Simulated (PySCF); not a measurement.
# HAt at other levels of theory, part 2 of 2

PySCF 2.14.0; each run moves one setting of the base script, with the edits that it forces. The steps go on from the part before.

## (7) Camb3lyp

Variant 5 changes functional: hcth407 → camb3lyp.

input.py reads:

```python
from pyscf import gto, dft
from pyscf.geomopt.geometric_solver import optimize

mol = gto.M(
    atom='H 0 0 0; At 0 0 1.745',
    basis='def2-svp',
    ecp={'At': 'def2-svp'},
    charge=0,
    spin=0,
    verbose=3,
)
mf = dft.RKS(mol, xc='camb3lyp')
mf.kernel()
g = mf.nuc_grad_method()
g.grid_response = True
mol_eq = optimize(g.as_scanner(), maxsteps=30)
print('optimised geometry (angstrom)')
print(mol_eq.tostring('raw'))
print('orbital energies (hartree):', mf.mo_energy[..., max(0, mol.nelec[1]-3):mol.nelec[0]+3].round(4))
```

Started as:

```
$ OMP_NUM_THREADS=1 python input.py
```

What it wrote:

```text
converged SCF energy = -263.061519983649
input.py

Current date and time:

#|     Arguments passed to driver run_optimizer():      |#
logIni                    <dir>
maxiter                   30
----------------------------------------------------------
Custom engine selected.
Bonds will be generated from interatomic distances less than 1.20 times sum of covalent radii
6 internal coordinates being used (instead of 6 Cartesians)
Internal coordinate system (atoms numbered from 1):
Distance 1-2
Translation-X 1-2
Translation-Y 1-2
Translation-Z 1-2
Rotation-A 1-2
Rotation-B 1-2
Rotation-C 1-2
> ===== Optimization Info: ====
> Job type: Energy minimization
> Maximum number of optimization cycles: 30
> Initial / maximum trust radius (Angstrom): 0.100 / 0.300
> Convergence Criteria:
> Will converge when all 5 criteria are reached:
>  |Delta-E| < 1.00e-06
>  RMS-Grad  < 3.00e-04
>  Max-Grad  < 4.50e-04
>  RMS-Disp  < 1.20e-03
>  Max-Disp  < 1.80e-03
> === End Optimization Info ===

Geometry optimization cycle 1
Cartesian coordinates (Angstrom)
 Atom        New coordinates             dX        dY        dZ
   H   0.000000   0.000000   0.000000    0.000000  0.000000  0.000000
  At   0.000000   0.000000   1.745000    0.000000  0.000000  0.000000

WARN: Mole.unit (angstrom) is changed to Bohr

converged SCF energy = -263.06151998365
--------------- RKS_Scanner gradients ---------------
         x                y                z
0 H     0.0000000000     0.0000000000    -0.0125821660
1 At    -0.0000000000    -0.0000000000     0.0125821660
----------------------------------------------
cycle 1: E = -263.061519984  dE = -263.062  norm(grad) = 0.0177939
Step    0 : Gradient = 1.258e-02/1.258e-02 (rms/max) Energy = -263.0615199836
Hessian Eigenvalues: 5.00000e-02 5.00000e-02 5.00000e-02 ... 5.00000e-02 5.00000e-02 9.45009e-02

Geometry optimization cycle 2
Cartesian coordinates (Angstrom)
 Atom        New coordinates             dX        dY        dZ
   H  -0.000000  -0.000000   0.035228   -0.000000 -0.000000  0.035228
  At   0.000000   0.000000   1.709772    0.000000  0.000000 -0.035228
converged SCF energy = -263.061701708015
--------------- RKS_Scanner gradients ---------------
         x                y                z
0 H    -0.0000000000    -0.0000000000     0.0110389920
1 At     0.0000000000     0.0000000000    -0.0110389920
----------------------------------------------
cycle 2: E = -263.061701708  dE = -0.000181724  norm(grad) = 0.0156115
Step    1 : Displace = 3.523e-02/3.523e-02 (rms/max) Trust = 1.000e-01 (=) Grad = 1.104e-02/1.104e-02 (rms/max) E (change) = -263.0617017080 (-1.817e-04) Quality = 0.217
Hessian Eigenvalues: 5.00000e-02 5.00000e-02 5.00000e-02 ... 5.00000e-02 5.00000e-02 1.77412e-01

Geometry optimization cycle 3
Cartesian coordinates (Angstrom)
 Atom        New coordinates             dX        dY        dZ
   H   0.000000   0.000000   0.018765    0.000000  0.000000 -0.016463
  At  -0.000000  -0.000000   1.726235   -0.000000 -0.000000  0.016463
converged SCF energy = -263.062008858997
--------------- RKS_Scanner gradients ---------------
         x                y                z
0 H     0.0000000000    -0.0000000000    -0.0008883921
1 At    -0.0000000000     0.0000000000     0.0008883921
----------------------------------------------
cycle 3: E = -263.062008859  dE = -0.000307151  norm(grad) = 0.00125638
Step    2 : Displace = 1.646e-02/1.646e-02 (rms/max) Trust = 1.761e-02 (-) Grad = 8.884e-04/8.884e-04 (rms/max) E (change) = -263.0620088590 (-3.072e-04) Quality = 0.894
Hessian Eigenvalues: 5.00000e-02 5.00000e-02 5.00000e-02 ... 5.00000e-02 5.00000e-02 1.91689e-01

Geometry optimization cycle 4
Cartesian coordinates (Angstrom)
 Atom        New coordinates             dX        dY        dZ
   H   0.000000   0.000000   0.019991   -0.000000  0.000000  0.001226
  At  -0.000000  -0.000000   1.725009    0.000000 -0.000000 -0.001226
converged SCF energy = -263.062011052022
--------------- RKS_Scanner gradients ---------------
         x                y                z
0 H    -0.0000000000    -0.0000000000    -0.0000563279
1 At     0.0000000000     0.0000000000     0.0000563279
----------------------------------------------
cycle 4: E = -263.062011052  dE = -2.19303e-06  norm(grad) = 7.96597e-05
Step    3 : Displace = 1.226e-03/1.226e-03 (rms/max) Trust = 2.491e-02 (+) Grad = 5.633e-05/5.633e-05 (rms/max) E (change) = -263.0620110520 (-2.193e-06) Quality = 1.065
Hessian Eigenvalues: 5.00000e-02 5.00000e-02 5.00000e-02 ... 5.00000e-02 5.00000e-02 1.79535e-01

Geometry optimization cycle 5
Cartesian coordinates (Angstrom)
 Atom        New coordinates             dX        dY        dZ
   H   0.000000   0.000000   0.020074    0.000000  0.000000  0.000083
  At  -0.000000  -0.000000   1.724926   -0.000000 -0.000000 -0.000083
converged SCF energy = -263.062011060715
--------------- RKS_Scanner gradients ---------------
         x                y                z
0 H    -0.0000000000    -0.0000000000    -0.0000033773
1 At     0.0000000000     0.0000000000     0.0000033773
----------------------------------------------
cycle 5: E = -263.062011061  dE = -8.69301e-09  norm(grad) = 4.77629e-06
Step    4 : Displace = 8.301e-05/8.301e-05 (rms/max) Trust = 3.523e-02 (+) Grad = 3.377e-06/3.377e-06 (rms/max) E (change) = -263.0620110607 (-8.693e-09) Quality = 0.984
Hessian Eigenvalues: 5.00000e-02 5.00000e-02 5.00000e-02 ... 5.00000e-02 5.00000e-02 1.79535e-01
Converged! =D

    #| If this code has benefited your research, please support us by citing: |#
    #| Wang, L.-P.; Song, C.C. (2016) "Geometry optimization made simple with |#
    #| translation and rotation coordinates", J. Chem, Phys. 144, 214108.     |#
    #|                                     |#
optimised geometry (angstrom)
H           0.00000000        0.00000000        0.02007409
At         -0.00000000       -0.00000000        1.72492591
orbital energies (hartree): [-0.4509 -0.3173 -0.3173 -0.0036  0.2959  0.3515]
```

Wall time 6.1 s (1 thread of Intel Xeon 6975P-C, shared host).

Result: at the starting geometry E(SCF) = -263.061520 Eh, optimised bond 1.705 Å in 5 steps; the optimisation lowers the energy by 0.013 eV.

Relaxation path:

| step | energy from step 1 (hartree) |
| --- | --- |
| 1 | 0.000000 |
| 2 | -0.000182 |
| 3 | -0.000489 |
| 4 | -0.000491 |
| 5 | -0.000491 |

The bond:

| bond | before (Å) | after (Å) | change (Å) |
| --- | --- | --- | --- |
| H1–At2 | 1.745 | 1.705 | -0.040 |

## (8) Side by side

What follows sums up all 2 parts.

| run | E(SCF) (hartree) | from base (eV) | SCF dipole (D) | after the SCF |
| --- | --- | --- | --- | --- |
| base | -263.743912 | 0 | n/a | bond 1.715 Å, -0.007 eV |
| population analysis | -263.743912 | 0.0000 | 0.09 | n/a |
| wb97x | -263.118150 | not comparable | n/a | bond 1.703 Å, -0.015 eV |
| MP2 (RHF) | -261.921607 | not comparable | 0.14 | MP2 correlation -3.533 eV |
| gradient | -263.743912 | 0.0000 | 0.09 | n/a |
| camb3lyp | -263.061520 | not comparable | n/a | bond 1.705 Å, -0.013 eV |

SCF columns refer to the geometry typed in the script.

Wall time on 1 thread of Intel Xeon 6975P-C, shared host, start-up included: base 3.9 s; population analysis 0.98 s; wb97x 6.1 s; MP2 (RHF) 0.54 s; gradient 1.4 s; camb3lyp 6.1 s.

Total energies of different functionals can't be compared with each other; differences within one functional can.
